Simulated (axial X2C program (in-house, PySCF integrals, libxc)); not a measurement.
# All-electron X2C curves of TeSb

What are the state, bond length, wavenumber and bond energy of TeSb, and what does spin–orbit coupling change?

The runs use an in-house X2C program for linear molecules on PySCF integrals; all-electron X2C, Te dyall-cv3z, Sb dyall-cv3z.

All values are calculated.

## Step 1: Input

task.json reads:

```json
{"zs": [52, 51], "q": 0, "bas": ["dyall-cv3z", "dyall-cv3z"], "levels": ["PBE0", "HF", "M06"], "cc": true, "r0": 2.61, "thr": -1.0, "nmax": 110, "npts": 10, "nst": 2, "ntry": 8}
```

Keys: zs atomic numbers; q charge; bas basis sets; levels methods (HF also brings MP2); cc coupled cluster on or off; r0 starting distance in Å; thr threshold in hartree for freezing inner shells (an s shell follows its p shell); nmax most natural virtual spinors; npts points asked for on the curve; nst determinants followed; ntry starts of the search.

The run is started by

```bash
python so2c.py task.json out
```

Spin-free means the one-electron spin-free X2C Hamiltonian; two-component (2c) means X2C with spin–orbit coupling and atomic mean-field two-electron Coulomb and Gaunt terms. Basis: Te dyall-cv3z contracted to [11s12p8d4f1g], Sb dyall-cv3z contracted to [11s12p8d4f1g]; Gaussian nuclei, density fitting. Masses: Te 129.906 u, Sb 120.904 u.

Notation: σ, π±, δ± give the projection m of an orbital's angular momentum (0, ±1, ±2), α and β its spin, Λ and M_S the sums; ω is the projection of a spinor's total angular momentum and Ω the sum. Logs are in hartree.

The results follow Hamiltonian by Hamiltonian and level by level.

## Step 2: Search for the lowest determinant

PBE0 moves the distance from 2.610 Å to 2.543 Å and compares determinants there.

Spin-free determinants:

```csv
ΔE (eV),state,open shells
0.00,"M_S = 1/2, Λ = 1",beyond closed shells: π+α
1.30,"M_S = 3/2, Λ = 1","beyond closed shells: 2 × π+α, π+β, 2 × π-α"
2.18,"M_S = 1/2, Λ = 3","beyond closed shells: 2 × π+α, 2 × π+β, π-α"
2.18,"M_S = 1/2, Λ = 1","beyond closed shells: π+α, 2 × π+β, 2 × π-α"
2.19,"M_S = 3/2, Λ = 0","beyond closed shells: σα, π+α, π-α"
2.60,"M_S = 1/2, Λ = 0","beyond closed shells: σβ, π+α, π-α"
2.99,"M_S = 1/2, Λ = 2","beyond closed shells: σα, π+α, π+β"
```

Two-component determinants:

| ΔE (eV) | state | open shells |
| --- | --- | --- |
| 0.00 | Ω = 1/2 | excess of +ω over −ω: ω = 1/2 |
| 0.43 | Ω = 3/2 | excess of +ω over −ω: ω = 3/2 |
| 1.34 | Ω = 5/2 | excess of +ω over −ω: ω = -1/2, 2 × ω = 3/2 |
| 1.79 | Ω = 3/2 | excess of +ω over −ω: ω = 3/2 |
| 1.79 | Ω = 1/2 | excess of +ω over −ω: 2 × ω = -1/2, ω = 3/2 |
| 2.20 | Ω = 7/2 | excess of +ω over −ω: ω = 1/2, 2 × ω = 3/2 |
| 2.65 | Ω = 5/2 | excess of +ω over −ω: 2 × ω = 1/2, ω = 3/2 |

## Step 3: PBE0, spin-free

State followed: M_S = 1/2, Λ = 1 (beyond closed shells: π+α). The scan is laid around 2.543 Å, a first estimate of the minimum, and this SCF restarts from the orbitals of the search.

The SCF at the reference distance of 2.543 Å:

```text
spin-free X2C-1e  PBE0
basis functions 248  fitting functions 1280  grid points 5802
iter        total energy     max residual
   1     -13274.006980788     9.92e-06
   2     -13274.006980772     2.99e-05
   3     -13274.006980790     1.20e-06
   4     -13274.006980790     1.13e-06
converged
one-electron -19325.32500858  Coulomb 5848.62311504  exact exchange -86.02855013  xc functional -263.13574411  nuclear repulsion 551.85920698
```

Along the bond, energies from the lowest point:

```csv
R (Å),E (eV),μ (D),HOMO (eV),LUMO (eV),iterations
2.212,1.2614,0.35,-4.86,-3.28,13
2.314,0.5002,0.61,-5.04,-3.47,13
2.390,0.1847,0.81,-5.17,-3.60,13
2.467,0.0312,1.01,-5.29,-3.73,13
2.543,0.0000,1.20,-5.41,-3.85,4
2.632,0.0735,1.41,-5.53,-3.98,13
2.721,0.2205,1.55,-5.62,-4.05,14
2.835,0.4586,1.65,-5.70,-4.08,13
2.975,0.7757,1.74,-5.78,-4.06,13
3.179,1.2337,1.91,-5.84,-4.01,13
```

Dipoles are positive if Sb is the positive end.

Outer orbitals at the reference distance:

```json
{"symmetry": "σα", "occupied": "yes", "ε (eV)": "-17.76", "atomic character": "58% Te s, 28% Sb s, 7% Sb p"}
{"symmetry": "σβ", "occupied": "yes", "ε (eV)": "-17.55", "atomic character": "63% Te s, 22% Sb s, 8% Sb p"}
{"symmetry": "σα", "occupied": "yes", "ε (eV)": "-14.12", "atomic character": "54% Sb s, 25% Te s, 12% Te p"}
{"symmetry": "σβ", "occupied": "yes", "ε (eV)": "-13.43", "atomic character": "57% Sb s, 20% Te s, 15% Te p"}
{"symmetry": "σα", "occupied": "yes", "ε (eV)": "-8.12", "atomic character": "47% Te p, 42% Sb p, 6% Sb s"}
{"symmetry": "σβ", "occupied": "yes", "ε (eV)": "-7.93", "atomic character": "46% Te p, 41% Sb p, 8% Sb s"}
{"symmetry": "π+α", "occupied": "yes", "ε (eV)": "-7.71", "atomic character": "54% Te p, 43% Sb p"}
{"symmetry": "π-α", "occupied": "yes", "ε (eV)": "-7.33", "atomic character": "54% Te p, 42% Sb p"}
{"symmetry": "π+β", "occupied": "yes", "ε (eV)": "-7.10", "atomic character": "69% Te p, 26% Sb p, 3% Sb d"}
{"symmetry": "π-β", "occupied": "yes", "ε (eV)": "-7.10", "atomic character": "69% Te p, 26% Sb p, 3% Sb d"}
{"symmetry": "π+α", "occupied": "yes", "ε (eV)": "-5.41", "atomic character": "52% Sb p, 41% Te p, 3% Sb d"}
{"symmetry": "π-α", "occupied": "no", "ε (eV)": "-3.85", "atomic character": "53% Sb p, 40% Te p, 3% Sb d"}
{"symmetry": "π+β", "occupied": "no", "ε (eV)": "-3.20", "atomic character": "68% Sb p, 25% Te p, 4% Te d"}
{"symmetry": "π-β", "occupied": "no", "ε (eV)": "-3.20", "atomic character": "68% Sb p, 25% Te p, 4% Te d"}
{"symmetry": "σα", "occupied": "no", "ε (eV)": "-0.83", "atomic character": "37% Sb p, 25% Te p, 16% Sb d"}
```

PBE0 fields in the half plane through the axis: z from -2.4 to 4.8 Å across, distance from the axis 0.15 to 2.25 Å upwards; Te lies at z = 0 and Sb at z = 2.543 Å; the ELF is damped to zero where the density is low.

log10 density (e/bohr³). Ten even steps from ' ' (-4.25 ) to '@' (1.83 ):
```
      ....::::::::::::::::::::::::::::::......    
    ....::::::----------::::::------::::::::....  
  ....::::--------------------------------::::....
....::::----============----==========------::::..
..::::----====++++++==============++======----::..
..::----====++++**++++++====++++****++++==----::::
..::----==++**######**++++++++**####**++====--::::
..::--====++**%%@@%%**++++++**##@@%%##**++==----::
```

ELF. Ten even steps from '0' (0.00 ) to '9' (0.79 ):
```
0000134554321123444431000
0002467776543235677764200
0024689998765456789986410
0136899999876666789998631
0247999766787654446899741
0258984333378632333589862
1368953898348526996379963
1368846797637439659459973
```

Re = 2.527 Å, ωe = 266.4 cm⁻¹, Be = 0.04215 cm⁻¹, De = 2.68 eV, μ = 1.17 D.

## Step 4: HF, spin-free

The SCF at the reference distance of 2.543 Å:

```text
spin-free X2C-1e  HF
basis functions 248  fitting functions 1280  grid points 5802
iter        total energy     max residual
   1     -13268.956887083     3.25e-01
   2     -13268.993251675     5.88e-03
   3     -13268.995131888     5.21e-03
   4     -13268.996012317     4.80e-03
   5     -13268.996882654     4.48e-03
   6     -13268.997573623     4.97e-03
   7     -13268.997024670     4.73e-03
   8     -13268.992959016     2.92e-03
   9     -13268.992121236     2.12e-03
  10     -13268.991732401     1.29e-03
  11     -13268.991505238     9.20e-04
  12     -13268.991065233     2.05e-03
  13     -13268.991515361     7.91e-04
  14     -13268.991618143     7.26e-04
  15     -13268.991694608     8.90e-04
  16     -13268.991657290     8.27e-04
  17     -13268.991567691     6.78e-04
  18     -13268.991481016     6.48e-04
  19     -13268.991597743     5.89e-04
  20     -13268.991560480     5.50e-04
  21     -13268.991569013     5.44e-04
  22     -13268.991587286     5.69e-04
  23     -13268.956887083     3.44e-01
  24     -13268.993259309     7.58e-03
  25     -13268.995231944     1.63e-02
  26     -13268.996700990     1.00e-02
  27     -13269.000098315     1.35e-02
  28     -13269.001971235     2.32e-02
  29     -13269.005829479     2.00e-02
  30     -13269.007866897     4.90e-03
  31     -13269.008092678     2.19e-03
  32     -13269.008156608     1.65e-03
  33     -13269.008168477     2.45e-04
  34     -13269.008169799     1.01e-04
  35     -13269.008170031     7.17e-05
  36     -13269.008170061     1.45e-05
  37     -13269.008170067     1.00e-05
  38     -13269.008170068     4.39e-06
  39     -13269.008170068     1.85e-06
converged
one-electron -19323.18722452  Coulomb 5846.61633117  exact exchange -344.29648371  xc functional 0.00000000  nuclear repulsion 551.85920698
```

Re = 2.683 Å, ωe = 187.3 cm⁻¹, ωexe = 0.7 cm⁻¹, Be = 0.0374 cm⁻¹, De = 0.617 eV, μ = 1.12 D. ⟨S²⟩ = 1.55 against 0.75 for a pure state, so this determinant mixes spins.

## Step 5: M06, spin-free

The SCF at the reference distance of 2.543 Å:

```text
spin-free X2C-1e  M06
basis functions 248  fitting functions 1280  grid points 5802
iter        total energy     max residual
   1     -13274.934272828     1.36e-01
   2     -13274.941698165     8.65e-03
   3     -13274.933305755     2.12e-02
   4     -13274.943249554     3.49e-03
   5     -13274.943477720     1.83e-03
   6     -13274.943589293     1.11e-03
   7     -13274.943730187     5.35e-04
   8     -13274.943770376     1.76e-04
   9     -13274.943773074     4.14e-05
  10     -13274.943773362     3.47e-05
  11     -13274.943773389     8.11e-06
  12     -13274.943773391     1.23e-06
converged
one-electron -19324.86846857  Coulomb 5848.19132586  exact exchange -92.92025606  xc functional -257.20558159  nuclear repulsion 551.85920698
```

Re = 2.551 Å, ωe = 263.5 cm⁻¹, ωexe = 0.444 cm⁻¹, Be = 0.04135 cm⁻¹, De = 3.24 eV, μ = 0.99 D.

## Step 6: Correlated methods, spin-free

Correlated methods: 11 electrons correlated (frozen shells, counted by type: Te 4 s, 3 p, 2 d; Sb 4 s, 3 p, 2 d), 307 virtual spinors in MP2, 110 natural virtuals in coupled cluster.

Output of the correlated part at 2.543 Å:

```text
correlated 11  virtual 307  natural virtual 110  E(MP2) -0.198380209  MP2 remainder -0.004690568
iter   CCSD correlation   residual
   1     -0.211926850   1.36e-01
   2     -0.220214556   7.35e-02
   3     -0.223528053   5.21e-02
   4     -0.227673659   4.01e-02
   5     -0.229222479   1.75e-02
   6     -0.229718473   6.96e-03
   7     -0.229844815   3.07e-03
   8     -0.229828209   1.51e-03
   9     -0.229828100   7.27e-04
  10     -0.229822707   3.45e-04
  11     -0.229823619   1.88e-04
  12     -0.229824089   9.28e-05
  13     -0.229825331   4.46e-05
  14     -0.229826213   1.95e-05
  15     -0.229826990   1.15e-05
  16     -0.229827582   6.82e-06
  17     -0.229827831   3.79e-06
  18     -0.229827995   2.11e-06
  19     -0.229828030   8.94e-07
  20     -0.229828038   4.43e-07
(T) -0.014562815  T1 0.1126  D1 0.2926  max T2 0.136
```

T1 in the output is the amplitude norm over the root of the electron number; divide by √2 for the Lee–Taylor value.

MP2: No constants are quoted: the reference is strongly spin-contaminated.

CCSD: Re = 2.558 Å, ωe = 239.1 cm⁻¹, ωexe = 0.9 cm⁻¹, Be = 0.04114 cm⁻¹, De = 2.02 eV. T1 at Re = 0.079 (Lee–Taylor, the printed value over √2).

CCSD(T): Re = 2.554 Å, ωe = 253.1 cm⁻¹, ωexe = 0.835 cm⁻¹, Be = 0.04128 cm⁻¹, De = 2.26 eV. T1 at Re = 0.079 (Lee–Taylor, the printed value over √2).

## Step 7: A higher determinant, spin-free

State: M_S = 3/2, Λ = 1 (beyond closed shells: 2 × π+α, π+β, 2 × π-α).

Output at the reference distance:

```text
spin-free X2C-1e  PBE0
basis functions 248  fitting functions 1280  grid points 5802
iter        total energy     max residual
   1     -13273.959038817     5.62e-06
   2     -13273.959038818     8.23e-06
converged
one-electron -19325.34449283  Coulomb 5848.74748689  exact exchange -86.05247934  xc functional -263.16876053  nuclear repulsion 551.85920698
```

```csv
R (Å),E above the lowest PBE0 point (eV)
2.212,3.827
2.314,2.640
2.390,2.026
2.467,1.595
2.543,1.305
2.632,1.104
2.721,1.016
2.835,1.020
2.975,1.145
```

Re = 2.772 Å, ωe = 193.4 cm⁻¹, ωexe = 0.357 cm⁻¹, Be = 0.03503 cm⁻¹, μ = 0.49 D. Te = 1.01 eV. As a difference of two determinants it need not be a gap between pure terms.

## Step 8: The spin-free curves together

Energy (eV) of the followed determinant, spin-free, from each level's lowest point:

```csv
R (Å),PBE0,HF,MP2 (spin-contaminated),CCSD,CCSD(T),M06
2.212,1.261,1.709,1.018,n/a,n/a,1.453
2.314,0.500,0.897,0.383,0.589,0.606,0.617
2.390,0.185,0.505,0.166,0.244,0.251,0.256
2.467,0.031,0.246,0.048,0.063,0.063,0.064
2.543,0.000,0.090,0.000,0.000,0.000,0.000
2.632,0.073,0.006,0.012,0.030,0.039,0.046
2.721,0.221,0.000,0.079,0.131,0.157,0.185
2.835,0.459,0.070,0.225,0.315,0.368,0.451
2.975,0.776,0.215,0.484,n/a,n/a,0.848
3.179,1.234,0.413,0.923,n/a,n/a,1.463
```

(Part 1 of 2 ends here.)

Time and hardware: 13 timed runs behind this (inputs of 2 atoms) took 7.8 to 83 s of wall time each (median 18 s), on one thread of Arm Neoverse V1. The hosts were shared with other jobs, which can slow a run.
